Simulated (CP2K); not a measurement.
# C2H6Cl2Ti (SMILES [CH3][Ti]([CH3])([Cl])[Cl]): GFN1-xTB

Aim: the energy difference between two shapes of C2H6Cl2Ti at GFN1-xTB, from 2 runs. 

The results are computed with CP2K 2026.2.

2 further runs of the same task are left out: 2 that didn't finish.

**1. The system as given**

The species is C2H6Cl2Ti (11 atoms), meant as a singlet with charge 0. As SMILES, `[CH3][Ti]([CH3])([Cl])[Cl]`. Geometry: a GFN2-xTB relaxation, a rough one for these elements and not checked as a minimum.

Bond lengths: Ti1–C2 2.054 Å, Ti1–C6 2.055 Å, Ti1–Cl10 2.148 Å, Ti1–Cl11 2.147 Å, C2–H3 1.102 Å, C2–H4 1.101 Å, C2–H5 1.101 Å, C6–H7 1.102 Å, C6–H8 1.100 Å, C6–H9 1.101 Å. Some angles: C2–Ti1–C6 104.9°, C2–Ti1–Cl10 109.0°, C2–Ti1–Cl11 109.0°, C6–Ti1–Cl10 109.0°, C6–Ti1–Cl11 109.1°, Cl10–Ti1–Cl11 115.3°, Ti1–C2–H3 108.6°, Ti1–C2–H4 112.4°, Ti1–C2–H5 112.1°, Ti1–C6–H7 108.7°.

**2. Energy and gradient at GFN1-xTB**

The input, job.inp:

```
&GLOBAL
   PROJECT_NAME job
   RUN_TYPE ENERGY_FORCE
   PRINT_LEVEL MEDIUM
&END

&FORCE_EVAL
   METHOD Quickstep
   &DFT
      CHARGE 0
      MULTIPLICITY 1
      ! Quickstep
      &QS
         METHOD XTB
         EPS_DEFAULT 1.0E-10
         &XTB
            GFN_TYPE 1
            CHECK_ATOMIC_CHARGES F
         &END
      &END
      &POISSON
         PERIODIC NONE
         POISSON_SOLVER ANALYTIC
      &END
      ! self-consistent field
      &SCF
         SCF_GUESS ATOMIC
         EPS_SCF 1.0E-06
         MAX_SCF 40
         &OT ON
            MINIMIZER CG
            PRECONDITIONER FULL_SINGLE_INVERSE
         &END
         &OUTER_SCF
            EPS_SCF 1.0E-06
            MAX_SCF 10
         &END
      &END
      &PRINT
         &MOMENTS
            PERIODIC F
            REFERENCE COM
            MAX_MOMENT 1
         &END
         &MO_CUBES
            NLUMO 3
            NHOMO -1
            WRITE_CUBE F
         &END
         &HIRSHFELD OFF
         &END
      &END
   &END
   ! structure
   &SUBSYS
      &CELL
         ABC [angstrom] 15.5 15.6 16.2
         PERIODIC NONE
      &END
      &COORD
         Ti     6.953350     7.799800     7.726300
         C      7.036330     7.787700     9.778720
         H      6.009800     7.857920    10.173200
         H      7.609030     8.637550    10.180470
         H      7.483080     6.860710    10.169110
         C      8.915590     7.814860     7.117260
         H      8.945190     7.719730     6.019530
         H      9.493650     6.979840     7.541150
         H      9.424200     8.753100     7.386440
         Cl     6.006350     9.614720     7.074180
         Cl     6.022960     5.985280     7.053550
      &END
   &END
   &PRINT
      &FORCES ON
      &END
   &END
&END
```

Command:

```console
OMP_NUM_THREADS=1 cp2k.psmp -i job.inp > job.out 2>&1
```

What it wrote:

```text
CP2K| version string:                                       CP2K version 2026.2
[...]
 GLOBAL| Method name                                                        CP2K
[...]
 GLOBAL| Run type                                                   ENERGY_FORCE
[...]
                             - Atoms:                                         11
[...]
                             - Spherical basis functions:                     47
[...]
 Number of electrons:                                                         32
[...]
     1 OT CG       0.80E-01    0.0     0.39232045       -16.0977355512 -1.61E+01
[...]
    38 OT CG       0.27E-01    0.0     0.00000087       -17.2904103738 -3.46E-11
  *** SCF run converged in    38 steps ***
[...]
 TB_DIPOLE| Moment [Debye]          2.11368433      -0.00461308       1.49290937
 TB_DIPOLE| Derivative [a.u.]       0.00000000       0.00000000       0.00000000
[...]
 ENERGY| Total FORCE_EVAL ( QS ) energy [hartree]            -17.290410373819515
 FORCES| Atomic forces [hartree/bohr]
 FORCES|   Atom     x               y               z               |f|
 FORCES|      1 -2.02296820E-03  3.02775488E-04 -1.52499274E-03   2.55140671E-03
 FORCES|      2 -1.50231217E-03  4.34673193E-05 -6.06938105E-04   1.62086555E-03
 FORCES|      3  3.93461746E-03 -2.96199056E-04  1.58025539E-03   4.25043004E-03
 FORCES|      4 -2.09883191E-03 -3.29092541E-03 -2.54836430E-05   3.90332357E-03
 FORCES|      5 -1.49325321E-03  3.53271296E-03  2.13097904E-04   3.84125978E-03
 FORCES|      6 -1.17176598E-03 -8.16986838E-06 -1.43672705E-03   1.85399215E-03
 FORCES|      7  2.75249780E-03  4.53919993E-04  3.32454139E-03   4.33991508E-03
 FORCES|      8 -6.94513721E-04  3.14816987E-03 -1.94917525E-03   3.76730766E-03
 FORCES|      9 -2.65068664E-04 -3.61739502E-03 -1.38487497E-03   3.88248462E-03
 FORCES|     10  1.34731031E-03 -1.06656248E-03  9.28500850E-04   1.95318059E-03
 FORCES|     11  1.21428830E-03  7.98206212E-04  8.81796233E-04   1.69976288E-03
 FORCES| Sum    -1.84964891E-16 -8.43509290E-17  2.36464494E-16
 FORCES| Total atomic force                                       3.11837372E-16
[...]
```

It took 1.2 s on 1 thread of Intel Xeon 6975P-C (Granite Rapids), shared host; peak memory 0.19 GiB.

**3. The distorted shape, same level**

The input, gas.inp:

```
&GLOBAL
  PROJECT_NAME gas
  RUN_TYPE ENERGY_FORCE
  PRINT_LEVEL MEDIUM
&END GLOBAL

&FORCE_EVAL
  METHOD Quickstep
  &DFT
    &QS
      METHOD XTB
      EPS_DEFAULT 1.0E-10
      &XTB
        GFN_TYPE 1
        CHECK_ATOMIC_CHARGES F
      &END XTB
    &END QS
    &POISSON
      PERIODIC NONE
      POISSON_SOLVER ANALYTIC
    &END POISSON
    &SCF
      SCF_GUESS ATOMIC
      EPS_SCF 1.0E-06
      MAX_SCF 40
      &OT
        MINIMIZER CG
        PRECONDITIONER FULL_SINGLE_INVERSE
      &END OT
      &OUTER_SCF
        EPS_SCF 1.0E-06
        MAX_SCF 10
      &END OUTER_SCF
    &END SCF
    &PRINT
      &MOMENTS
        PERIODIC F
        REFERENCE COM
        MAX_MOMENT 1
      &END MOMENTS
      &MO_CUBES
        NLUMO 3
        NHOMO -1
        WRITE_CUBE F
      &END MO_CUBES
      &HIRSHFELD OFF
      &END HIRSHFELD
    &END PRINT
  &END DFT
  &SUBSYS
    &CELL
      ABC 15.7 15.6 16.2
      PERIODIC NONE
    &END CELL
    &COORD
      Ti     7.100350     7.837684     7.656858
      C      7.067780     7.847512     9.681060
      H      6.023230     7.905560    10.060362
      H      7.706158     8.632732    10.187908
      H      7.561662     6.922616    10.096252
      C      9.026496     7.811194     7.003326
      H      9.041672     7.718900     6.012092
      H      9.676769     7.002050     7.403052
      H      9.484482     8.740944     7.352330
      Cl     6.084206     9.602460     7.040754
      Cl     6.112954     5.997540     7.039342
    &END COORD
  &END SUBSYS
  &PRINT
    &FORCES ON
    &END FORCES
  &END PRINT
&END FORCE_EVAL
```

Command:

```console
OMP_NUM_THREADS=1 cp2k.psmp -i gas.inp > gas.out 2>&1
```

What it wrote:

```text
CP2K| version string:                                       CP2K version 2026.2
[...]
 GLOBAL| Method name                                                        CP2K
[...]
 GLOBAL| Run type                                                   ENERGY_FORCE
[...]
                             - Atoms:                                         11
[...]
                             - Spherical basis functions:                     47
[...]
 Number of electrons:                                                         32
[...]
     1 OT CG       0.80E-01    0.0     0.39477758       -16.0883845872 -1.61E+01
[...]
     3 OT CG       0.87E-01    0.0     0.00000063       -17.2784291688 -6.37E-11
  *** SCF run converged in     3 steps ***
[...]
 TB_DIPOLE| Moment [Debye]          2.26716085       0.23317645       1.47355229
 TB_DIPOLE| Derivative [a.u.]       0.00000000       0.00000000       0.00000000
[...]
 ENERGY| Total FORCE_EVAL ( QS ) energy [hartree]            -17.278429168797786
 FORCES| Atomic forces [hartree/bohr]
 FORCES|   Atom     x               y               z               |f|
 FORCES|      1 -1.08220291E-02 -1.25290604E-02 -3.11822390E-03   1.68468688E-02
 FORCES|      2  2.05882660E-02 -2.92722534E-03  2.44934019E-02   3.21305475E-02
 FORCES|      3  1.21846725E-02 -1.28227347E-04  1.16412439E-04   1.21859033E-02
 FORCES|      4 -1.72854918E-02 -5.19707389E-03 -1.09893905E-02   2.11320729E-02
 FORCES|      5 -1.40752909E-02  7.01593704E-03 -7.33961414E-03   1.73553197E-02
 FORCES|      6  4.08867241E-03 -3.95803169E-03  8.68798679E-02   8.70660364E-02
 FORCES|      7  5.38467957E-03 -1.34325592E-03 -8.24900598E-02   8.26765328E-02
 FORCES|      8 -7.66982386E-03  4.89225809E-03 -1.18084643E-03   9.17359175E-03
 FORCES|      9  3.43937600E-03  3.45686299E-03 -5.89719620E-03   7.65219786E-03
 FORCES|     10 -2.87096752E-04  4.24285589E-03 -2.39709662E-03   4.88163117E-03
 FORCES|     11  4.45406585E-03  6.47496055E-03  1.92274538E-03   8.09078281E-03
 FORCES| Sum     4.16333634E-17 -8.84708973E-17 -1.29887420E-16
 FORCES| Total atomic force                                       1.62576685E-16
[...]
```

It took 1.3 s on 1 thread of Intel Xeon 6975P-C (Granite Rapids), shared host; peak memory 0.19 GiB.

**4. Results**

At GFN1-xTB:

```
                                                  quantity          value
                                 first shape: total energy   -17.29041 Eh
    first shape: dipole moment (from atomic charges alone)         2.59 D
                                  first shape: HOMO energy      -11.89 eV
                            first shape: dispersion energy  -12.78 kJ/mol
                     first shape: largest force on an atom     0.223 eV/Å
                             distorted shape: total energy   -17.27843 Eh
distorted shape: dipole moment (from atomic charges alone)         2.71 D
                              distorted shape: HOMO energy      -11.92 eV
                        distorted shape: dispersion energy  -12.79 kJ/mol
                 distorted shape: largest force on an atom     4.477 eV/Å
                    energy change with the atoms displaced       0.326 eV
```

In words: With the atoms displaced the energy rises by 0.33 eV (7.5 kcal/mol). The first shape isn't relaxed at this level, so the change isn't measured from a minimum. The dipole (first shape) comes from point charges on the atoms alone, without atomic dipoles, so it is partial. The dipole (distorted shape) comes from point charges on the atoms alone, without atomic dipoles, so it is partial.
